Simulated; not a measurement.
# YNbN2: what a guessed cell relaxes into, part 2 of 2

Aim: relax a trial structure of YNbN2 and see where it ends.

DFT PBE, scalar-relativistic, plane waves, PAW. The steps go on from the part before.

### 4 Another rough relaxation

The end of the coarse run is made exact in the group found at a tolerance of 0.06 Å and reduced to its primitive cell.

input.yaml reads:

```yaml
crystal:
  lattice:
    - [4.0417060517, 0.0, 0.0]
    - [0.0, 4.0417060517, 0.0]
    - [0.0, 0.0, 2.8619084591]
  atoms:
    - { symbol: "Y", position: [0.5, 0.5, 0.5] }
    - { symbol: Nb, position: [0.0, 0.0, 0.5] }
    - { symbol: "N", position: [0.0, 0.5, 0.0] }
    - { symbol: "N", position: [0.5, 0.0, 0.0] }
basis:
  ecutwfc: 420
kpoints:
  mp_grid: { grid: [4, 4, 6] }
hamiltonian:
  xc: pbe
scf:
  occupations: { method: gaussian, width: 0.1 }
  lower_state_search: "off"
output:
  forces: true
  stress: true
  eigenvalues: true
relax:
  adjacent_minimum: "off"
  f_tol: 0.04
  max_steps: 70
  cell: { stress_tol: 0.4 }
```

Run with:

```sh
dft run input.yaml --threads 1 --pin off --max-ram 2560MiB --backend cpu --events-out ev --progress --plain --runs-dir out
```

Standard output (excerpt; [...] marks lines left out):

```text
[...]
relax step   4: F+E_penalty+E_count = -9170.61054466 eV  Δ(F+E_penalty+E_count) = +1.819e-6 eV  max|allowed force component| = 8.530e-30 eV/Å  Δτ_max = 0.0000 Å  P = -0.086 GPa  Ω = 46.731 Å³  stress off target by 2.88e-1 GPa  SCF on the basis re-selected at this cell (its energy is not [...]
SCF converged after 7 iterations
Free energy (F): -9170.610545 eV
[...]
E sigma→0 (E₀):  -9170.602719 eV
Entropy (-TS):   -0.015651 eV (-3.913 meV/atom)
Fermi energy:    16.656326 eV
[...]
--- Forces (eV/Å), atoms counted from 1 ---
  atom   1  Y      0.00000000     0.00000000     0.00000000
  atom   2  Nb     0.00000000     0.00000000     0.00000000
  atom   3  N      0.00000000     0.00000000     0.00000000
  atom   4  N      0.00000000     0.00000000     0.00000000
[...]
--- Stress (GPa, compression-positive) ---
        0.014437       0.000000       0.000000
        0.000000       0.014437       0.000000
        0.000000       0.000000      -0.288311
  P = ⅓ Tr σ = -0.0865 GPa (-0.865 kbar)
--- Band table (eV; the first three rows and the last of 24) ---
[... band rows left out ...]
[...]
--- Relaxed structure (3 steps of the walk, 2 accepted, 1 SCFs on fresh bases) ---
  F+E_penalty+E_count = -9170.61054466 eV   max|allowed force component| = 8.530e-30 eV/Å   (the final SCF, on the basis selected at the relaxed cell)
  cell:  # Å, volume = 46.7308 Å³
    - [4.05372869805986, -5.40194497899893e-35, 0.0]
    - [-5.40194497899893e-35, 4.05372869805986, 0.0]
    - [0.0, 0.0, 2.843763015456255]
  atoms:
    - { symbol: Y, position: [0.5, 0.5, 0.49999999999999994] }
    - { symbol: Nb, position: [1.6723364912659053e-38, 1.454205644579048e-39, 0.49999999999999994] }
    - { symbol: N, position: [1.672336491266027e-38, 0.5, 0.0] }
    - { symbol: N, position: [0.5, 1.454205644579212e-39, 0.0] }
```

Run time: 18 s. Hardware: 1 thread of Intel Xeon at 2.50GHz (Skylake/Cascade Lake), shared host; peak memory 0.36 GiB.

### 5 Relaxation on the finer mesh

The end of the coarse run is made exact in the group found at a tolerance of 0.06 Å and reduced to its primitive cell.

input.yaml reads:

```yaml
crystal:
  lattice:
    - [4.0537286981, 0.0, 0.0]
    - [0.0, 4.0537286981, 0.0]
    - [0.0, 0.0, 2.8437630155]
  atoms:
    - { symbol: "Y", position: [0.5, 0.5, 0.5] }
    - { symbol: Nb, position: [0.0, 0.0, 0.5] }
    - { symbol: "N", position: [0.0, 0.5, 0.0] }
    - { symbol: "N", position: [0.5, 0.0, 0.0] }
basis:
  ecutwfc: 420
kpoints:
  mp_grid: { grid: [12, 12, 16] }
hamiltonian:
  xc: pbe
scf:
  occupations: { method: gaussian, width: 0.1 }
output:
  forces: true
  stress: true
  eigenvalues: true
  write_density: true
  write_potential: true
  elf: true
  volumetric_format: npy
relax:
  adjacent_minimum: "off"
  f_tol: 0.01
  max_steps: 80
  cell: { stress_tol: 0.05 }
```

Run with:

```sh
dft run input.yaml --threads 1 --pin off --max-ram 2560MiB --backend cpu --events-out ev --progress --plain --runs-dir out
```

Standard output (excerpt; [...] marks lines left out):

```text
Warning: RAYON_NUM_THREADS=1 ignored (pool sized by the plan → 1); use --threads N
[...]
[... 5 set-up lines as earlier in the session ...]
[...]
Crystal: 4 atoms, lattice volume = 46.731 Å³
Basis set: ecut = 420 eV, 929 PW (Γ), exchange–correlation on 60×60×40 points (8 copies of the dense FFT grid, shifted against one another)
Bands: 21, of which v1, the nominal top of the filled ones, is band 17 counted from 1 (16 counted from 0)
[... 1 set-up line as earlier in the session ...]
Space group: P4/mmm (ITA 123), of the structure as read, at distance tolerance 3.6e-5 Å
k-points: 252 of 2304
[...]
  atom   3  N      0.00000000    -0.00000000     0.00000000
  atom   4  N      0.00000000    -0.00000000     0.00000000
[...]
--- Stress (GPa, compression-positive) ---
        0.004786       0.000000       0.000000
        0.000000       0.004786       0.000000
        0.000000       0.000000       0.005816
  P = ⅓ Tr σ = 0.0051 GPa (0.051 kbar)
--- Band table (eV; the first three rows and the last of 252) ---
[... band rows left out ...]
[...]
--- Relaxed structure (3 steps of the walk, 2 accepted, 1 SCFs on fresh bases) ---
  F+E_penalty+E_count = -9170.60757285 eV   max|allowed force component| = 1.755e-29 eV/Å   (the final SCF, on the basis selected at the relaxed cell)
  cell:  # Å, volume = 46.7420 Å³
    - [4.051385087544116, 0.0, 0.0]
    - [0.0, 4.051385087544116, 0.0]
    - [0.0, 0.0, 2.8477380328955464]
  atoms:
    - { symbol: Y, position: [0.5, 0.5, 0.49999999999999994] }
    - { symbol: Nb, position: [-1.6311293171826013e-39, 0.0, 0.49999999999999994] }
    - { symbol: N, position: [4.8933879515478035e-39, 0.5, 0.0] }
    - { symbol: N, position: [0.5, 0.0, 0.0] }
```

Run time: 2.4 min. Hardware: 1 thread of Intel Xeon at 2.50GHz (Skylake/Cascade Lake), shared host; peak memory 0.53 GiB.

The steps of the relaxation:

```
step  energy from step 1 (eV/cell)  largest force component (eV/Å)  pressure (GPa)  volume (Å³)
   1                        0.0000                          0.0000            0.05        46.73
   2                        0.0021                          0.0000            0.02        46.75
   3                       -0.0002                          0.0000            0.00        46.74
   4                       -0.0002                          0.0000            0.01        46.74
```

Step 1 is the start. Step 4 repeats the geometry before it on a plane-wave basis chosen anew for that cell, so its energy need not be comparable with the rows above. Step 2 was tried and not accepted.

|  | before | after | change |
| --- | --- | --- | --- |
| a (Å) | 4.054 | 4.051 | -0.1 % |
| b (Å) | 4.054 | 4.051 | -0.1 % |
| c (Å) | 2.844 | 2.848 | +0.1 % |
| volume (Å³/atom) | 11.68 | 11.69 | 0.0 % |
| shortest distance (Å) | 2.476 | 2.476 | 0.0 % |
| space group (0.01 Å) | P4/mmm | P4/mmm | same |

The run keeps the 16 symmetry operations of the start, so it could not have lowered the symmetry.

Density in a lattice plane of the grid's cell (edges 4.05 and 2.85 Å, at 0.000 of the third edge), which holds Nb and N.

Ten even steps from '0' (0.18 e/Å³) to '9' (5.02 e/Å³):
```
000000001356665310000000
100000001234543210000000
322100000112221100000122
664210000001110000001246
997521000000000000012579
999741000000000000014799
899852000000000000025899
999741000000000000014799
997521000000000000012579
664210000001110000001246
322100000112221100000122
100000001234543210000000
000000001356665310000000
000000012356665321000000
```
Columns run along the first of these edges and rows up along the second, over one cell in 24 and 14 even steps from the bottom left corner. Atoms in the plane (fractional): Nb at (1.00, 0.50), N at (0.50, 0.00).

ELF in the same plane.

Ten even steps from ' ' (0.04) to '@' (0.81):
```
----::::::--++%%@@@@**--::--**@@@@%%++--::::::--
++==--::..::==##@@@@@@%%##%%@@@@@@##==::..::--==
%%%%**--....::++%%@@@@@@@@@@@@@@%%++::....--**%%
@@@@%%**--....--++##%%%%@@%%%%##++--....--**%%@@
%%%%%%%%**--....::==++******++==::....--**%%%%%%
--++##%%##++::  ..::::::::::::::..  ::++##%%##++
  --**%%%%++::    ..............    ::++%%%%**--
--++##%%##++::  ..::::::::::::::..  ::++##%%##++
%%%%%%%%**--....::==++******++==::....--**%%%%%%
@@@@%%**--....--++##%%%%@@%%%%##++--....--**%%@@
%%%%**--....::++%%@@@@@@@@@@@@@@%%++::....--**%%
++==--::..::==##@@@@@@%%##%%@@@@@@##==::..::--==
----::::::--++%%@@@@**--::--**@@@@%%++--::::::--
==----::::==**%%@@%%++..  ..++%%@@%%**==::::----
```
Columns run along the first of these edges and rows up along the second, over one cell in 24 and 14 even steps from the bottom left corner. Atoms in the plane (fractional): Nb at (1.00, 0.50), N at (0.50, 0.00).

Both are smooth fields of the valence electrons: close to the nuclei they are not physical.

Outside the cores ELF peaks at 0.85 in the shell around N, 0.6 Å from N.

### 6 Outcome

This closing draws on all 2 parts. Changes of volume or cell count from the first structure of part 1.

| quantity | value |
| --- | --- |
| symmetry at the end (tolerance 0.05 Å) | space group P4/mmm (No. 123) |
| conventional cell | a = 4.051 Å, b = 4.051 Å, c = 2.848 Å, α = 90.00°, β = 90.00°, γ = 90.00° |
| volume | 11.69 Å³/atom |
| energy over the elements (uncorrected; H, N, O, F and Cl as molecules) | -0.41 eV/atom |
| gap on the mesh | none (metal) |

**Reading.** The space group P4/mmm (No. 123) is kept, and the volume per atom shrinks by 27.5 % from the first guess. A negative formation energy is needed for stability but isn't enough; other structures and compounds were not set against it here. No finished test with a distortion of lower symmetry is shown, so the end may be a saddle point. Other magnetic orders were not searched.
